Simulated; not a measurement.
# TlF: the cost of one run

Computed with an electronic-structure code (DFT PBE with spin–orbit coupling, plane waves, PAW, unless a step's input says otherwise).

1 further run of the same task is left out (it didn't finish). Runs told in other sessions of the task aren't counted.

### Step 1. The starting structure

It takes space group I4/mmm (No. 139, tetragonal). The conventional cell has a = 4.009 Å, b = 4.009 Å, c = 5.693 Å, α = 90.00°, β = 90.00°, γ = 90.00°. Around Tl (site symmetry 4/mmm) lie 6 F at 2.83 to 2.85 Å. Around F (site symmetry 4/mmm) lie 6 Tl at 2.83 to 2.85 Å.

Coordinates:

```
CELL_PARAMETERS angstrom
-2.00446 2.00446 2.84674
2.00446 -2.00446 2.84674
2.00446 2.00446 -2.84674
ATOMIC_POSITIONS crystal
Tl 0.00000 0.00000 0.00000
F 0.50000 0.50000 0.00000
```

An earlier run at PBE with spin–orbit coupling left this cell at 22.876 Å³/atom and 0.00 GPa (8×8×8 mesh).

The changes: atom 2 (F) moved 0.05 Å along y; strain e4 = -0.02, atoms carried along.

### Step 2. Atom 2 (F) moved 0.05 Å along y

input.yaml reads:

```yaml
crystal:
  lattice:
    - [-2.0044560279, 2.0044560279, 2.846738245]
    - [2.0044560279, -2.0044560279, 2.846738245]
    - [2.0044560279, 2.0044560279, -2.846738245]
  atoms:
    - { symbol: Tl, position: [0.0, 0.0, 0.0] }
    - { symbol: F, position: [0.5124722117, 0.5, 0.0124722117] }
basis:
  ecutwfc: 420
  ecutrho_ratio: 4
kpoints:
  mp_grid: { grid: [8, 8, 8] }
hamiltonian:
  xc: pbe
scf:
  occupations: { method: gaussian, width: 0.05 }
output:
  forces: true
  stress: true
  eigenvalues: true
  populations: true
  write_density: true
  write_potential: true
  elf: true
  volumetric_format: npy
magnetization:
  noncollinear: true
  spin_orbit: true
```

Started as:

```console
dft run input.yaml --threads 4 --pin off --max-ram 7168MiB --backend cpu --events-out ev --progress --plain --runs-dir out
```

Q: Estimate wall time and peak memory on 4 threads of Arm Neoverse V2, shared host.

About 8.8 s, with a peak of 0.56 GiB.
